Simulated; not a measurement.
# SnPt: how well frozen cores do

Aim: solve SnPt at one geometry with LAPW, all electrons, PAW with frozen cores and datasets made for this crystal, and see where they agree.

Program: an electronic-structure code. Level of theory: DFT PBE, scalar-relativistic. These are calculated values, not measurements.

## 1. Starting point

It takes space group P6_3/mmc (No. 194, hexagonal). Conventional cell: a = 4.101 Å, b = 4.101 Å, c = 5.441 Å, α = 90.00°, β = 90.00°, γ = 120.00°. Sn (site symmetry -6m2) has 6 Pt at 2.73 Å as nearest neighbours. Pt (site symmetry -3m) is surrounded by 2 Pt at 2.72 Å and 6 Sn at 2.73 Å.

Coordinates:

```xyz
4
Lattice="4.1014 0.0000 0.0000 -2.0507 3.5519 0.0000 0.0000 0.0000 5.4405" Properties=species:S:1:pos:R:3 pbc="T T T"
Sn    0.0000    2.3679    1.3601
Sn    2.0507    1.1840    4.0804
Pt    0.0000    0.0000    0.0000
Pt    0.0000    0.0000    2.7203
```

The cell comes from a crystallographic database entry that wasn't checked; take it as a given geometry, which may be far from equilibrium.

Atoms are numbered in the order of the input: Sn1, Sn2, Pt3, Pt4.

## 2. LAPW, all electrons

input.yaml

```yaml
crystal:
  lattice:
    - [4.1014014761, 0.0, 0.0]
    - [-2.0507007381, 3.5519178694, 0.0]
    - [0.0, 0.0, 5.4405]
  atoms:
    - { symbol: Sn, position: [0.3333333333, 0.6666666667, 0.25] }
    - { symbol: Sn, position: [0.6666666667, 0.3333333333, 0.75] }
    - { symbol: Pt, position: [0.0, 0.0, 0.0] }
    - { symbol: Pt, position: [0.0, 0.0, 0.5] }
kpoints:
  mp_grid: { grid: [10, 10, 7] }
  band_path:
    path:
      - [0.0, 0.0, 0.0]
      - [0.5, 0.0, 0.0]
      - [0.3333333333, 0.3333333333, 0.0]
      - [0.0, 0.0, 0.0]
      - [0.0, 0.0, 0.5]
      - [0.5, 0.0, 0.5]
      - [0.3333333333, 0.3333333333, 0.5]
      - [0.0, 0.0, 0.5]
      - [0.5, 0.0, 0.5]
    npoints: 8
scf:
  occupations: { method: fermi_dirac, width: 0.08 }
hamiltonian:
  xc: pbe
  pseudopotentials: { kind: all_electron, lapw: { basis_error: 0.001 } }
output:
  forces: true
  stress: true
  eigenvalues: true
  populations: true
  dos: { projected: true, de: 0.2, e_range: [-14, 8] }
```

## 3. PAW with frozen cores

input.yaml, as its differences from that of step 2:

```diff
@@ -28,3 +28,3 @@
   xc: pbe
-  pseudopotentials: { kind: all_electron, lapw: { basis_error: 0.001 } }
+  pseudopotentials: { kind: paw }
 output:
@@ -33,3 +33,5 @@
   eigenvalues: true
+  efg: { contact_densities: true }
   populations: true
+  bader: true
   dos: { projected: true, de: 0.2, e_range: [-14, 8] }
```

## 4. Datasets made for this crystal

input.yaml, as its differences from that of step 3:

```diff
@@ -28,3 +28,3 @@
   xc: pbe
-  pseudopotentials: { kind: paw }
+  pseudopotentials: { kind: all_electron, datasets: crystal }
 output:
@@ -34,4 +34 @@
   efg: { contact_densities: true }
-  populations: true
-  bader: true
-  dos: { projected: true, de: 0.2, e_range: [-14, 8] }
```

(Steps that only read results are left out.)

**Question.** What will these runs give? Wanted: pressure; gap; Bader charges.

**Answer**, as computed:

| quantity | value |
| --- | --- |
| pressure | LAPW 7.73, PAW 7.75, crystal datasets 7.73 GPa |
| gap (LAPW) | none |
| Bader charges (PAW) | Sn1 +0.90, Pt3 -0.90 e |

**Reading.** The pressure of 7.7 GPa pushes the cell to expand, with the atoms held in place. Bands cross the Fermi level: the crystal is a metal at this level. Sn 5p carries the largest share, 52 %, of the projected states within 0.3 eV of the Fermi level. The projection holds only the free atom's occupied shells (Sn 5s, Sn 5p, Pt 6s, Pt 5d in this range). The field gradient at Pt3, the largest by crystal datasets, is -16.92 by PAW and -17.30 by crystal datasets (10²¹ V/m²), within 5 %. No spin–orbit coupling: at heavy atoms the gradients can be off by tens of per cent for that reason. PAW lies +0.03 GPa from LAPW in pressure. LAPW took about 2.4 times as long as PAW (60 s against 25 s, on a shared host and with the outputs that each input asks for). Spin-orbit coupling is left out, though the cell holds Pt; in elements this heavy it can shift bands and gaps by tenths of an eV.
